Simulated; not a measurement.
# F4Fe: levels of theory, part 2 of 2

Aim: for F4Fe, compare levels of theory; the runs are relaxing the atoms, batch in weak fields and harmonic vibrations.

DFT unrestricted B3LYP, scalar-relativistic (X2C), Gaussian basis x2c-TZVPPall, and further levels as typed in the inputs.

### 8 Relaxing the atoms: unrestricted BHLYP (X2C), Gaussian basis x2c-TZVPPall

input.yaml

```yaml
relax:
  f_tol: 0.001
  max_steps: 200
crystal:
  periodic: [false, false, false]
  atoms:
    - { symbol: Fe, position_ang: [-0.003189, -0.01603, -0.015352] }
    - { symbol: F, position_ang: [1.57473, -0.002167, 0.706203] }
    - { symbol: F, position_ang: [-1.581928, 0.020108, 0.702687] }
    - { symbol: F, position_ang: [0.004222, 1.578179, -0.710034] }
    - { symbol: F, position_ang: [-0.000163, -1.569991, -0.714503] }
magnetization:
  spin_polarized: true
  initial_magnetization: 4
basis:
  gaussian: { orbitals: x2c-TZVPPall }
hamiltonian:
  xc: { name: BHLYP }
output:
  orbitals: {}
```

Launch:

```console
dft run input.yaml --threads 4 --pin off --max-ram 8192MiB --backend cpu --events-out ev --progress --plain --runs-dir out
```

Standard output, shortened:

```text
Warning: RAYON_NUM_THREADS=4 ignored (pool sized by the plan → 4); use --threads N
[...]
Functional definition: BHLYP
[...]
1292 factors; their error is unknown
[...]
mean field -45508.16116829 eV, -1672.3940763953 hartree, gradient 5.2e-5 eV, S^2 6.111286; 4 other end points of the search recorded, 0 dependent functions left out
[...]
reference -45508.16131302 eV, -1672.3940817140 hartree; 33, 29 occupied and 155, 159 virtual orbitals, 1292 factors
relax step   1: F+E_penalty+E_count = -45508.16116829 eV  Δ(F+E_penalty+E_count) = +0.000e0 eV  max|allowed force component| = 1.176e0 eV/Å  Δτ_max = 0.0000 Å  (140 SCF iters, accepted)
[...]
relax step   5: F+E_penalty+E_count = -45508.30786414 eV  Δ(F+E_penalty+E_count) = -1.844e-4 eV  max|allowed force component| = 3.258e-3 eV/Å  Δτ_max = 0.0064 Å  (49 SCF iters, accepted)
[...]
relax step   6: F+E_penalty+E_count = -45508.30786556 eV  Δ(F+E_penalty+E_count) = -1.423e-6 eV  max|allowed force component| = 6.831e-5 eV/Å  Δτ_max = 0.0005 Å  (41 SCF iters, accepted)
1292 factors; their error is unknown
[...]
mean field -45508.30786556 eV, -1672.3994674204 hartree, gradient 2.8e-5 eV, S^2 6.066493; 1 other end points of the search recorded, 0 dependent functions left out
[...]
reference -45508.30801009 eV, -1672.3994727319 hartree; 33, 29 occupied and 155, 159 virtual orbitals, 1292 factors
Total energy: -45508.30801009 eV, -1672.3994727319 hartree
Relativity: scalar
Atom 0 at    -0.001266     0.002019    -0.006202 Å, force     0.000017     0.000037     0.000018 eV/Å
Atom 1 at     1.590981    -0.004692     0.564079 Å, force     0.000059    -0.000043    -0.000046 eV/Å
Atom 2 at    -1.595595     0.008789     0.558230 Å, force    -0.000068     0.000021    -0.000045 eV/Å
Atom 3 at     0.006527     1.595285    -0.573617 Å, force    -0.000035     0.000050     0.000035 eV/Å
Atom 4 at    -0.006975    -1.591301    -0.573489 Å, force     0.000028    -0.000066     0.000037 eV/Å
Dipole moment:    -0.000001    -0.000002    -0.000005 e Å
```

Wall time 49 s (4 threads of Arm Neoverse V1, shared host); peak memory 0.66 GiB.

The steps of the relaxation:

| step | energy from step 1 (eV) | largest force component (eV/Å) |
| --- | --- | --- |
| 1 | 0.0000 | 1.1759 |
| 2 | -0.0897 | 0.6212 |
| 3 | -0.1406 | 0.2705 |
| 4 | -0.1465 | 0.0413 |
| 5 | -0.1467 | 0.0033 |
| 6 | -0.1467 | 0.0001 |

Step 1 is the start.

Before: Bond lengths: Fe1–F2 1.735 Å, Fe1–F3 1.735 Å, Fe1–F4 1.739 Å, Fe1–F5 1.704 Å. Angles: F2–Fe1–F3 130.9°, F2–Fe1–F4 98.9°, F2–Fe1–F5 100.2°, F3–Fe1–F4 98.6°, F3–Fe1–F5 101.0°, F4–Fe1–F5 132.2°.

After: Bond lengths: Fe1–F2 1.691 Å, Fe1–F3 1.691 Å, Fe1–F4 1.691 Å, Fe1–F5 1.691 Å. Angles: F2–Fe1–F3 140.8°, F2–Fe1–F4 96.5°, F2–Fe1–F5 96.5°, F3–Fe1–F4 96.5°, F3–Fe1–F5 96.5°, F4–Fe1–F5 140.8°.

### 9 Batch in weak fields

It takes final geometries of earlier steps.

input.yaml

```yaml
magnetization:
  spin_polarized: true
  initial_magnetization: 4
hamiltonian:
  xc: { name: BHLYP }
batch:
  members: [f0p.yaml, f0m.yaml, f1p.yaml, f1m.yaml, f2p.yaml, f2m.yaml]
output:
  forces: true
# f0m.yaml, one of 6 members:
crystal:
  periodic: [false, false, false]
  atoms:
    - { symbol: Fe, position_ang: [-0.0012659, 0.00201883, -0.00620218] }
    - { symbol: F, position_ang: [1.59098117, -0.00469236, 0.56407943] }
    - { symbol: F, position_ang: [-1.59559539, 0.00878886, 0.55822999] }
    - { symbol: F, position_ang: [0.00652714, 1.59528474, -0.57361713] }
    - { symbol: F, position_ang: [-0.00697503, -1.59130107, -0.57348911] }
basis:
  gaussian:
    orbitals: x2c-TZVPPall
    point_charges:
      - { charge: 2.500062, position_ang: [59.998734, 0.00202, -0.0062] }
      - { charge: -2.500062, position_ang: [-60.001266, 0.00202, -0.0062] }
```

Standard output, shortened:

```text
Warning: RAYON_NUM_THREADS=4 ignored (pool sized by the plan → 4); use --threads N
[...]
[... 1 set-up line as earlier in the session ...]
[...]
Member 0: Total energy: -45508.30808374 eV, -1672.3994754384 hartree
Member 0: Relativity: scalar
Member 0: Atom 0 at    -0.001266     0.002019    -0.006202 Å, force     0.053813     0.000029     0.000038 eV/Å
Member 0: Atom 1 at     1.590981    -0.004692     0.564079 Å, force    -0.021953     0.000032    -0.006213 eV/Å
Member 0: Atom 2 at    -1.595595     0.008789     0.558230 Å, force    -0.022251     0.000097     0.006080 eV/Å
Member 0: Atom 3 at     0.006527     1.595285    -0.573617 Å, force    -0.004842    -0.000005     0.000073 eV/Å
Member 0: Atom 4 at    -0.006975    -1.591301    -0.573489 Å, force    -0.004779    -0.000153     0.000022 eV/Å
Member 0: Dipole moment:     0.007490    -0.000002     0.000005 e Å
Member 2: Total energy: -45508.30808366 eV, -1672.3994754354 hartree
[...]
Member 4: Atom 2 at    -1.595595     0.008789     0.558230 Å, force     0.004457     0.000005    -0.009536 eV/Å
Member 4: Atom 3 at     0.006527     1.595285    -0.573617 Å, force    -0.000006     0.004617    -0.009486 eV/Å
Member 4: Atom 4 at    -0.006975    -1.591301    -0.573489 Å, force     0.000018    -0.004628    -0.009484 eV/Å
Member 4: Dipole moment:     0.000005    -0.000002     0.004417 e Å
Member 5: Total energy: -45508.30805304 eV, -1672.3994743101 hartree
Member 5: Relativity: scalar
Member 5: Atom 0 at    -0.001266     0.002019    -0.006202 Å, force    -0.000016     0.000028    -0.038080 eV/Å
Member 5: Atom 1 at     1.590981    -0.004692     0.564079 Å, force     0.004650    -0.000059     0.009498 eV/Å
Member 5: Atom 2 at    -1.595595     0.008789     0.558230 Å, force    -0.004612     0.000044     0.009459 eV/Å
Member 5: Atom 3 at     0.006527     1.595285    -0.573617 Å, force    -0.000062    -0.004497     0.009549 eV/Å
Member 5: Atom 4 at    -0.006975    -1.591301    -0.573489 Å, force     0.000040     0.004486     0.009550 eV/Å
Member 5: Dipole moment:    -0.000006    -0.000001    -0.004427 e Å
```

Wall time 43 s (4 threads of Arm Neoverse V1, shared host); peak memory 2.1 GiB.

### 10 Harmonic vibrations

It takes the final geometry of step 9.

input.yaml

```yaml
crystal:
  periodic: [false, false, false]
  atoms:
    - { symbol: Fe, position_ang: [-0.0012659, 0.00201883, -0.00620218] }
    - { symbol: F, position_ang: [1.59098117, -0.00469236, 0.56407943] }
    - { symbol: F, position_ang: [-1.59559539, 0.00878886, 0.55822999] }
    - { symbol: F, position_ang: [0.00652714, 1.59528474, -0.57361713] }
    - { symbol: F, position_ang: [-0.00697503, -1.59130107, -0.57348911] }
magnetization:
  spin_polarized: true
  initial_magnetization: 4
basis:
  gaussian: { orbitals: x2c-TZVPPall }
hamiltonian:
  xc: { name: BHLYP }
phonons: {}
```

Launch:

```console
dft run input.yaml --threads 4 --pin off --max-ram 8192MiB --backend cpu --events-out ev --progress --plain --runs-dir out
```

Standard output, shortened:

```text
Warning: RAYON_NUM_THREADS=4 ignored (pool sized by the plan → 4); use --threads N
[...]
[... 1 set-up line as earlier in the session ...]
[...]
1292 factors; their error is unknown
[...]
mean field -45508.30786429 eV, -1672.3994673735 hartree, gradient 5.8e-6 eV, S^2 6.066493; 0 other end points of the search recorded, 0 dependent functions left out
[...]
reference -45508.30800874 eV, -1672.3994726821 hartree; 33, 29 occupied and 155, 159 virtual orbitals, 1292 factors
[...]
1292 factors; their error is unknown
mean field -45508.30772249 eV, -1672.3994621626 hartree, gradient 2.7e-6 eV, S^2 6.066493; 0 other end points of the search recorded, 0 dependent functions left out
[...]
reference -45508.30786694 eV, -1672.3994674712 hartree; 33, 29 occupied and 155, 159 virtual orbitals, 1292 factors
[...]
1292 factors; their error is unknown
[...]
1292 factors; their error is unknown
mean field -45508.30785126 eV, -1672.3994668949 hartree, gradient 1.7e-6 eV, S^2 6.066337; 0 other end points of the search recorded, 0 dependent functions left out
[...]
reference -45508.30799571 eV, -1672.3994722034 hartree; 33, 29 occupied and 155, 159 virtual orbitals, 1292 factors
Total energy: -45508.30800874 eV, -1672.3994726821 hartree
Relativity: scalar
Atom 0 at    -0.001266     0.002019    -0.006202 Å, force    -0.000000    -0.000000    -0.000000 eV/Å
Atom 1 at     1.590981    -0.004692     0.564079 Å, force     0.000060    -0.000032    -0.000055 eV/Å
Atom 2 at    -1.595595     0.008789     0.558230 Å, force    -0.000060     0.000032    -0.000056 eV/Å
Atom 3 at     0.006527     1.595285    -0.573617 Å, force    -0.000032     0.000060     0.000055 eV/Å
Atom 4 at    -0.006975    -1.591301    -0.573489 Å, force     0.000031    -0.000060     0.000056 eV/Å
Dipole moment:     0.000000     0.000000    -0.000000 e Å
Vibrations: 132.93 220.42 289.89 289.90 296.52 688.48 706.45 828.39 828.39 cm⁻¹, zero-point energy 0.265412 eV
```

It took 36 s on 4 threads of Arm Neoverse V1, shared host; peak memory 0.63 GiB.

Harmonic frequencies from the force constants, with rigid motions projected out (i: imaginary):

```csv
mode,cm⁻¹,IR (km/mol)
1,133,0.0
2,220,60.3
3,290,5.2
4,290,5.2
5,297,0.0
6,688,60.1
7,706,0.0
8,828,261.8
9,828,261.8
```

### 11 Results

What follows sums up all 2 parts.

| step | level | energy above the lowest (eV) | charge | 2S+1 typed | ⟨S²⟩ | dipole (D) | time |
| --- | --- | --- | --- | --- | --- | --- | --- |
| 2 | unrestricted B3LYP (X2C), Gaussian basis x2c-TZVPPall | 0.000 | 0 | 5 | 6.04 | 0.00 | 38 s |
| 4 | unrestricted B3LYP (X2C), Gaussian basis x2c-TZVPPall | 0.000 | 0 | 5 | 6.04 | 0.00 | 39 s |
| 5 | unrestricted PBE0 (X2C), Gaussian basis x2c-TZVPPall | 0.000 | 0 | 5 | 6.04 | 0.00 | 36 s |
| 7 | unrestricted PBE0 (X2C), Gaussian basis x2c-TZVPPall | 0.000 | 0 | 5 | 6.04 | 0.00 | 39 s |
| 8 | unrestricted BHLYP (X2C), Gaussian basis x2c-TZVPPall | 0.000 | 0 | 5 | 6.07 | 0.00 | 49 s |
| 10 | unrestricted BHLYP (X2C), Gaussian basis x2c-TZVPPall | 0.000 | 0 | 5 | 6.07 | 0.00 | 36 s |

Energies compare only among runs of one formula, size, charge, level and basis; each such set counts from its lowest member.

| quantity | value |
| --- | --- |
| mean polarisability (step 3) | 5.02 Å³ |
| harmonic frequencies (step 4) | 132 to 776 cm⁻¹ |
| zero-point energy (step 4) | 0.251 eV |
| mean polarisability (step 6) | 4.88 Å³ |
| harmonic frequencies (step 7) | 131 to 796 cm⁻¹ |
| zero-point energy (step 7) | 0.257 eV |
| mean polarisability (step 9) | 4.66 Å³ |
| harmonic frequencies (step 10) | 133 to 828 cm⁻¹ |
| zero-point energy (step 10) | 0.265 eV |

In step 4 all modes are real: a minimum. In step 7 all modes are real: a minimum. In step 10 all modes are real: a minimum.
